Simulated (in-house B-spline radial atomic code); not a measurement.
**Gd⁴²⁺: excited configurations**

How much energy does it take to promote electrons of Gd⁴²⁺ to other shells? Each configuration is solved by itself and compared with the reference.

The numbers are computed with in-house B-spline radial atomic code version 1 (Dirac-Hartree-Fock, average of configuration, Fermi nucleus, basis-set limit), except any that are marked as measured or tabulated.

### Step 1. The atom as given

* element: gadolinium (Z = 64)
* charge: +42
* electrons: 22
* configuration: [Ar] 3d4
* Hamiltonian: Dirac-Coulomb
* nucleus: Fermi, rms radius 5.157 fm

Outer shells as boxes (Hund's rule):

[Ar] 3d4
```
[Ar] core
3d [↑ ][↑ ][↑ ][↑ ][  ]
```

The boxes draw the filling by Hund's rule, which heavy ions in jj coupling don't follow; these runs average over all states of the configuration.

Input settings:

```ini
Z = 64
electrons = 22.0
configuration = [Ar] 3d4
hamiltonian = dirac
method = hf
spin_polarised = False
nucleus = fermi
rms_radius = 5.1569
mass_number = 158
atomic_mass = 157.9241112
speed_of_light = 137.035999084
```

From the earlier run of the reference: total energy -9870.662724 hartree. Levels, eight at most:

```
orbital  occupation  energy (eV)  <r> (bohr)
  2s1/2           2     -10729.7     0.09202
  2p1/2           2     -10299.4     0.07694
  2p3/2           4     -9593.02     0.08357
  3s1/2           2     -3911.85      0.2310
  3p1/2           2     -3731.68      0.2198
  3p3/2           4     -3564.85      0.2304
  3d3/2         1.6     -3315.27      0.2005
  3d5/2         2.4     -3277.72      0.2038
```

### Step 2. Run with [Ne] 3s2 3p5 3d5

Settings: those of step 1 with these lines changed.

```diff
@@ -2,3 +2,3 @@
 electrons = 22.0
-configuration = [Ar] 3d4
+configuration = [Ne] 3s2 3p5 3d5
 hamiltonian = dirac
```

Results of the run (chosen fields of its result record, rounded):

```text
{
  "status": "converged",
  "scf [iteration, energy, orbital gradient]": [
    [1, -9808.298108, 8.99],
    [2, -9857.64709883, 0.614],
    [3, -9858.10602257, 0.274],
    [4, -9858.1979587, 0.122],
    [5, -9858.22065817, 0.0145],
    [6, -9858.2209198, 7.78e-05],
    [7, -9858.22091981, 8.16e-07],
    [8, -9858.22091981, 4.2e-08]
  ],
  "energy [hartree]": {"total": -9858.22091981, "kinetic": 10847.4811203, "nuclear": -22169.4611391, "coulomb": 1620.821447, "exact_exchange": -157.06234796},
  "breit [hartree]": {"gaunt": 10.53601, "retardation": -1.054575, "frequency_dependence": -0.1512216},
  "qed [hartree]": {"self_energy": 8.084525, "uehling": -1.307701, "wichmann_kroll": 0.04129183},
  "recoil [hartree]": 0.02383334,
  "total_with_corrections [hartree]": -9842.04875475,
  "orbitals [hartree, bohr; first row names the columns]": [
    ["name", "occ", "eps", "<r>"],
    ["1s1/2", 2.0, -1943.4327, 0.021898],
    ["2s1/2", 2.0, -393.96108, 0.092007],
    ["2p1/2", 2.0, -378.18391, 0.077008],
    ["2p3/2", 4.0, -352.20132, 0.083665],
    ["3s1/2", 2.0, -143.33854, 0.23122],
    ["3p1/2", 1.6667, -137.0047, 0.21984],
    ["3p3/2", 3.3333, -130.89682, 0.23053],
    ["3d3/2", 2.0, -121.45448, 0.20077],
    ["3d5/2", 3.0, -120.08373, 0.20409]
  ],
  "sum_r [bohr^k]": {"-1": 346.4099, "1": 3.327562, "2": 0.7282835},
  "energy_minus_base [hartree]": 12.4418042,
  "energy_minus_base_with_corrections [hartree]": 12.3515729
}
```

It took 0.37 s on 1 thread, shared host.

energy_minus_base is the energy less that of the reference run.

### Step 3. Run with [Ne] 3s2 3p5 3d4 5p1

Settings: those of step 2 with these lines changed.

```diff
@@ -2,3 +2,3 @@
 electrons = 22.0
-configuration = [Ne] 3s2 3p5 3d5
+configuration = [Ne] 3s2 3p5 3d4 5p1
 hamiltonian = dirac
```

From the record:

```text
{
  "status": "converged",
  "scf [iteration, energy, orbital gradient]": [
    [1, -9730.82966223, 9.1],
    [2, -9779.42599943, 0.609],
    [3, -9779.82186176, 0.273],
    [4, -9779.90236493, 0.123],
    [5, -9779.92263668, 0.0135],
    [6, -9779.92284282, 7.43e-05],
    [7, -9779.92284282, 8.51e-07],
    [8, -9779.92284282, 3.86e-08]
  ],
  "energy [hartree]": {"total": -9779.92284282, "kinetic": 10770.4559461, "nuclear": -21954.4765623, "coulomb": 1556.9010537, "exact_exchange": -152.803280292},
  "breit [hartree]": {"gaunt": 10.48375, "retardation": -1.045806, "frequency_dependence": -0.152113},
  "qed [hartree]": {"self_energy": 8.090139, "uehling": -1.30838, "wichmann_kroll": 0.04131391},
  "recoil [hartree]": 0.02384861,
  "total_with_corrections [hartree]": -9763.7900892,
  "orbitals [hartree, bohr; first row names the columns]": [
    ["name", "occ", "eps", "<r>"],
    ["1s1/2", 2.0, -1946.8775, 0.021899],
    ["2s1/2", 2.0, -397.32175, 0.091938],
    ["2p1/2", 2.0, -381.58921, 0.076943],
    ["2p3/2", 4.0, -355.58073, 0.083581],
    ["3s1/2", 2.0, -145.55497, 0.23006],
    ["3p1/2", 1.6667, -139.27698, 0.21856],
    ["3p3/2", 3.3333, -133.08975, 0.22912],
    ["3d3/2", 1.6, -124.03953, 0.19915],
    ["3d5/2", 2.4, -122.64466, 0.20242],
    ["5p1/2", 0.33333, -42.93468, 0.73074],
    ["5p3/2", 0.66667, -41.898647, 0.74941]
  ],
  "sum_r [bohr^k]": {"-1": 343.0508, "1": 3.851639, "2": 1.293439},
  "energy_minus_base [hartree]": 90.7398812,
  "energy_minus_base_with_corrections [hartree]": 90.6102384
}
```

It took 0.45 s on 1 thread, shared host.

### Step 4. Configuration [Ne] 3s2 3p5 3d4 7d1

Settings: those of step 3 with these lines changed.

```diff
@@ -2,3 +2,3 @@
 electrons = 22.0
-configuration = [Ne] 3s2 3p5 3d4 5p1
+configuration = [Ne] 3s2 3p5 3d4 7d1
 hamiltonian = dirac
```

From the record:

```text
{
  "status": "converged",
  "scf [iteration, energy, orbital gradient]": [
    [1, -9708.15516328, 9.06],
    [2, -9757.20019133, 0.589],
    [3, -9757.50716518, 0.268],
    [4, -9757.57115141, 0.122],
    [5, -9757.58785892, 0.0119],
    [6, -9757.58798809, 7.38e-05],
    [7, -9757.58798809, 9.36e-07],
    [8, -9757.58798809, 2.4e-08]
  ],
  "energy [hartree]": {"total": -9757.58798809, "kinetic": 10746.7132223, "nuclear": -21891.4449149, "coulomb": 1539.75351856, "exact_exchange": -152.609813985},
  "breit [hartree]": {"gaunt": 10.45751, "retardation": -1.041295, "frequency_dependence": -0.1513945},
  "qed [hartree]": {"self_energy": 8.088886, "uehling": -1.308388, "wichmann_kroll": 0.04131348},
  "recoil [hartree]": 0.02381163,
  "total_with_corrections [hartree]": -9741.47754027,
  "orbitals [hartree, bohr; first row names the columns]": [
    ["name", "occ", "eps", "<r>"],
    ["1s1/2", 2.0, -1947.8309, 0.021899],
    ["2s1/2", 2.0, -398.16446, 0.091928],
    ["2p1/2", 2.0, -382.44618, 0.076935],
    ["2p3/2", 4.0, -356.4297, 0.083572],
    ["3s1/2", 2.0, -146.29909, 0.22997],
    ["3p1/2", 1.6667, -140.02301, 0.21849],
    ["3p3/2", 3.3333, -133.83004, 0.22904],
    ["3d3/2", 1.6, -124.80412, 0.19903],
    ["3d5/2", 2.4, -123.40727, 0.2023],
    ["7d3/2", 0.4, -19.959081, 1.5468],
    ["7d5/2", 0.6, -19.87463, 1.5538]
  ],
  "sum_r [bohr^k]": {"-1": 342.066, "1": 4.658337, "2": 3.375699},
  "energy_minus_base [hartree]": 113.074736,
  "energy_minus_base_with_corrections [hartree]": 112.922787
}
```

Wall time 0.54 s (1 thread, shared host).

Radial density 4πr²n(r) and radial functions P(r) = rR(r):

```
r (bohr)      4πr²n    3p3/2   3d5/2    7d5/2
 0.00203      12.79   0.0146  0.0001   0.0000
 0.00307      23.27   0.0315  0.0004   0.0001
 0.00465      39.62   0.0671  0.0012   0.0004
 0.00705      60.94   0.1395  0.0039   0.0012
  0.0107      80.61   0.2788  0.0124   0.0039
  0.0162      86.88   0.5211  0.0379   0.0119
  0.0245      78.17   0.8813  0.1091   0.0341
  0.0372      79.56   1.2720  0.2923   0.0901
  0.0563      103.1   1.3566  0.6891   0.2050
  0.0853      93.42   0.6153  1.3673   0.3702
   0.129      57.86  -1.0097  2.1041   0.4256
   0.196      60.92  -2.2768  2.2453   0.0498
   0.297      29.04  -1.7523  1.3927  -0.5150
   0.450      2.133  -0.4985  0.3851   0.0667
   0.681     0.2199  -0.0371  0.0316   0.4633
    1.03     0.5759  -0.0004  0.0002  -0.7600
    1.56     0.8907   0.0000  0.0003   0.9377
    2.37     0.1557   0.0000  0.0001   0.3984
    3.59  2.966e-05   0.0000  0.0000   0.0056
    5.44  6.295e-11   0.0000  0.0000   0.0000
```

On the record's full grid the radial density has clear maxima near r = 0.016, 0.069, 0.20, 1.0, 1.9 bohr.

### Step 5. [Ne] 3s2 3p5 3d4 4d1

Settings: those of step 4 with these lines changed.

```diff
@@ -2,3 +2,3 @@
 electrons = 22.0
-configuration = [Ne] 3s2 3p5 3d4 7d1
+configuration = [Ne] 3s2 3p5 3d4 4d1
 hamiltonian = dirac
```

From the record:

```text
{
  "status": "converged",
  "scf [iteration, energy, orbital gradient]": [
    [1, -9752.30045787, 9.03],
    [2, -9800.99598132, 0.596],
    [3, -9801.38413198, 0.269],
    [4, -9801.46315641, 0.121],
    [5, -9801.48313851, 0.013],
    [6, -9801.48333428, 6.95e-05],
    [7, -9801.48333428, 9.03e-07],
    [8, -9801.48333428, 3.5e-08]
  ],
  "energy [hartree]": {"total": -9801.48333428, "kinetic": 10790.9830585, "nuclear": -22016.7630641, "coulomb": 1577.39680111, "exact_exchange": -153.100129767},
  "breit [hartree]": {"gaunt": 10.48258, "retardation": -1.046708, "frequency_dependence": -0.1513231},
  "qed [hartree]": {"self_energy": 8.087844, "uehling": -1.308202, "wichmann_kroll": 0.04130762},
  "recoil [hartree]": 0.02383362,
  "total_with_corrections [hartree]": -9785.35399913,
  "orbitals [hartree, bohr; first row names the columns]": [
    ["name", "occ", "eps", "<r>"],
    ["1s1/2", 2.0, -1945.8586, 0.021898],
    ["2s1/2", 2.0, -396.26683, 0.091949],
    ["2p1/2", 2.0, -380.52721, 0.076955],
    ["2p3/2", 4.0, -354.52155, 0.083597],
    ["3s1/2", 2.0, -144.68825, 0.2303],
    ["3p1/2", 1.6667, -138.39047, 0.21885],
    ["3p3/2", 3.3333, -132.21914, 0.22945],
    ["3d3/2", 1.6, -123.14131, 0.1992],
    ["3d5/2", 2.4, -121.75103, 0.20247],
    ["4d3/2", 0.4, -64.100432, 0.43589],
    ["4d5/2", 0.6, -63.614462, 0.43994]
  ],
  "sum_r [bohr^k]": {"-1": 344.024, "1": 3.54914, "2": 0.8929813},
  "energy_minus_base [hartree]": 69.1793897,
  "energy_minus_base_with_corrections [hartree]": 69.0463285
}
```

It took 0.47 s on 1 thread, shared host.

### Step 6. Run with [Ar] 3d3 5f1

Settings: those of step 5 with these lines changed.

```diff
@@ -2,3 +2,3 @@
 electrons = 22.0
-configuration = [Ne] 3s2 3p5 3d4 4d1
+configuration = [Ar] 3d3 5f1
 hamiltonian = dirac
```

From the record:

```text
{
  "status": "converged",
  "scf [iteration, energy, orbital gradient]": [
    [1, -9740.97778577, 8.03],
    [2, -9787.50618308, 0.443],
    [3, -9787.79733926, 0.201],
    [4, -9787.85805002, 0.0915],
    [5, -9787.87391362, 0.00828],
    [6, -9787.87403566, 5.34e-05],
    [7, -9787.87403566, 6.16e-07]
  ],
  "energy [hartree]": {"total": -9787.87403566, "kinetic": 10784.0572019, "nuclear": -21972.0873041, "coulomb": 1555.94749551, "exact_exchange": -155.791428977},
  "breit [hartree]": {"gaunt": 10.55589, "retardation": -1.054002, "frequency_dependence": -0.1557033},
  "qed [hartree]": {"self_energy": 8.098665, "uehling": -1.308734, "wichmann_kroll": 0.04132817},
  "recoil [hartree]": 0.02398377,
  "total_with_corrections [hartree]": -9771.67260693,
  "orbitals [hartree, bohr; first row names the columns]": [
    ["name", "occ", "eps", "<r>"],
    ["1s1/2", 2.0, -1946.7862, 0.021901],
    ["2s1/2", 2.0, -397.65035, 0.091935],
    ["2p1/2", 2.0, -381.90124, 0.076862],
    ["2p3/2", 4.0, -355.9056, 0.083478],
    ["3s1/2", 2.0, -145.88139, 0.2298],
    ["3p1/2", 2.0, -139.31386, 0.21849],
    ["3p3/2", 4.0, -133.10372, 0.22906],
    ["3d3/2", 1.2, -124.33809, 0.19885],
    ["3d5/2", 1.8, -122.93291, 0.20212],
    ["5f5/2", 0.42857, -38.1781, 0.70235],
    ["5f7/2", 0.57143, -38.093324, 0.70451]
  ],
  "sum_r [bohr^k]": {"-1": 343.326, "1": 3.834172, "2": 1.246601},
  "energy_minus_base [hartree]": 82.7886884,
  "energy_minus_base_with_corrections [hartree]": 82.7277207
}
```

Wall time 0.51 s (1 thread, shared host).

### Step 7. All configurations in order

| net move | configuration | energy above the reference (eV) | with Breit, QED, recoil (eV) | largest <r> (bohr) |
| --- | --- | --- | --- | --- |
| 3p → 3d | [Ne] 3s2 3p5 3d5 | 338.56 | 336.10 | 0.231 |
| 3p → 4d | [Ne] 3s2 3p5 3d4 4d1 | 1882.47 | 1878.85 | 0.440 |
| 3d → 5f | [Ar] 3d3 5f1 | 2252.79 | 2251.14 | 0.705 |
| 3p → 5p | [Ne] 3s2 3p5 3d4 5p1 | 2469.16 | 2465.63 | 0.749 |
| 3p → 7d | [Ne] 3s2 3p5 3d4 7d1 | 3076.92 | 3072.79 | 1.55 |

Quantum defects of the promoted electron, δ = n − ζ/√(−2ε) with ζ = 43 and ε its orbital energy in hartree:

| promotion | δ |
| --- | --- |
| 3p → 4d | 0.194 |
| 3d → 5f | 0.076 |
| 3p → 5p | 0.322 |
| 3p → 7d | 0.185 |

**Reading.** The lowest of them is 3p → 3d at 338.56 eV and the highest 3p → 7d at 3076.92 eV. Two partly filled shells share a symmetry and can mix in the average, which may lower the energy, for: 3p → 4d; 3p → 5p; 3p → 7d. These are averages over configurations, without correlation, not spectroscopic levels.
